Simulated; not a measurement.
# Hg2Pt: one candidate structure, part 2 of 2

Where does Hg2Pt go from the start given, cubic Laves (C15) type (Fd-3m, No. 227)?

DFT PBE, scalar-relativistic, plane waves, PAW. The steps go on from the part before.

### Step 4. Changed: ecutrho_ratio 9

input.yaml reads:

```yaml
crystal:
  lattice:
    - [0.0, 4.0069911694, 4.0069911694]
    - [4.0069911694, 0.0, 4.0069911694]
    - [4.0069911694, 4.0069911694, 0.0]
  atoms:
    - { symbol: Hg, position: [0.625, 0.625, 0.625] }
    - { symbol: Hg, position: [0.125, 0.625, 0.625] }
    - { symbol: Hg, position: [0.625, 0.625, 0.125] }
    - { symbol: Hg, position: [0.625, 0.125, 0.625] }
    - { symbol: Pt, position: [0.0, 0.0, 0.0] }
    - { symbol: Pt, position: [0.25, 0.25, 0.25] }
basis:
  ecutwfc: 420
  ecutrho_ratio: 9
kpoints:
  mp_grid: { grid: [8, 8, 8] }
hamiltonian:
  xc: pbe
scf:
  occupations: { method: gaussian, width: 0.1 }
output:
  forces: true
  eigenvalues: true
  stress: true
relax:
  adjacent_minimum: "off"
  f_tol: 0.01
  max_steps: 80
  cell: { stress_tol: 0.05 }
```

Started as:

```bash
> dft run input.yaml --threads 1 --pin off --max-ram 2560MiB --backend cpu --events-out ev --progress --plain --runs-dir out
```

What it wrote, shortened:

```text
Warning: RAYON_NUM_THREADS=1 ignored (pool sized by the plan → 1); use --threads N
[...]
Pseudopotentials: kind: paw
Pseudopotential: Hg, paw, valence charge 20, recommended cutoff 420 eV (normal), Hg.paw
Pseudopotential: Pt, paw, valence charge 18, recommended cutoff 420 eV (normal), Pt.paw
Functional definition: PBE
[...]
Crystal: 6 atoms, lattice volume = 128.672 Å³
Basis set: ecut = 420 eV, 2565 PW (Γ), exchange–correlation on 120×120×120 points (8 copies of the dense FFT grid, shifted against one another)
Bands: 70, of which v1, the nominal top of the filled ones, is band 58 counted from 1 (57 counted from 0)
Symmetry: 48 space group operations
Space group: Fd-3m (ITA 227), of the structure as read, at distance tolerance 5.0e-5 Å
k-points: 29 of 512
[...]
  P = ⅓ Tr σ = 0.0042 GPa (0.042 kbar)
--- Band table (eV; the first three rows and the last of 29) ---
[...]
--- Relaxed structure (4 steps of the walk, 4 accepted, 1 SCFs on fresh bases) ---
  F+E_penalty+E_count = -80296.41502736 eV   max|allowed force component| = 1.089e-17 eV/Å   (the final SCF, on the basis selected at the relaxed cell)
  cell:  # Å, volume = 123.6249 Å³
    - [-3.0572231788199613e-34, 3.953896744179491, 3.953896744179491]
    - [3.953896744179491, 1.273842967306505e-34, 3.953896744179491]
    - [3.953896744179491, 3.953896744179491, 3.821529024671692e-34]
  atoms:
    - { symbol: Hg, position: [0.6249999999999999, 0.6249999999999999, 0.6249999999999999] }
    - { symbol: Hg, position: [0.125, 0.6249999999999999, 0.6249999999999998] }
    - { symbol: Hg, position: [0.6249999999999999, 0.6249999999999999, 0.125] }
    - { symbol: Hg, position: [0.6249999999999999, 0.125, 0.6249999999999998] }
    - { symbol: Pt, position: [1.117418011442543e-34, -1.1088909892906532e-34, -7.302338374019871e-35] }
    - { symbol: Pt, position: [0.24999999999999997, 0.24999999999999997, 0.24999999999999997] }
```

Wall time 73 s (1 thread of Arm Neoverse V2, shared host); peak memory 0.65 GiB.

| run | ending | energy change | pressure (GPa) | gap (eV) | force (eV/Å) | cycles | time |
| --- | --- | --- | --- | --- | --- | --- | --- |
| step 3 | converged | 0 | 0.0 | 0.00 | 0.00 | - | 69 s |
| variant | converged | 0.0 meV/atom | 0.0 | 0.00 | 0.00 | - | 73 s |

Changing the numerical grids leaves the energy as it was (0.0 meV/atom).

### Step 5. Results

This closing draws on all 2 parts. Changes of volume or cell count from the first structure of part 1.

Formation energies count from the elements, computed with the same settings in runs not shown here.

| quantity | value |
| --- | --- |
| cell (conventional) | a = 7.908 Å, b = 7.908 Å, c = 7.908 Å, α = 90.00°, β = 90.00°, γ = 90.00° |
| space group | Fd-3m (No. 227) |
| volume | 20.60 Å³/atom |
| gap on the mesh | none (metal) |
| formation energy from the elements | +0.566 eV/atom |

The space group stayed Fd-3m, and from the first guess the volume went from 21.45 to 20.60 Å³/atom. The formation energy of +0.57 eV/atom is positive, so the elements lie lower than this structure; another structure of the compound can lie lower. The runs treat Hg, Pt without spin-orbit coupling.
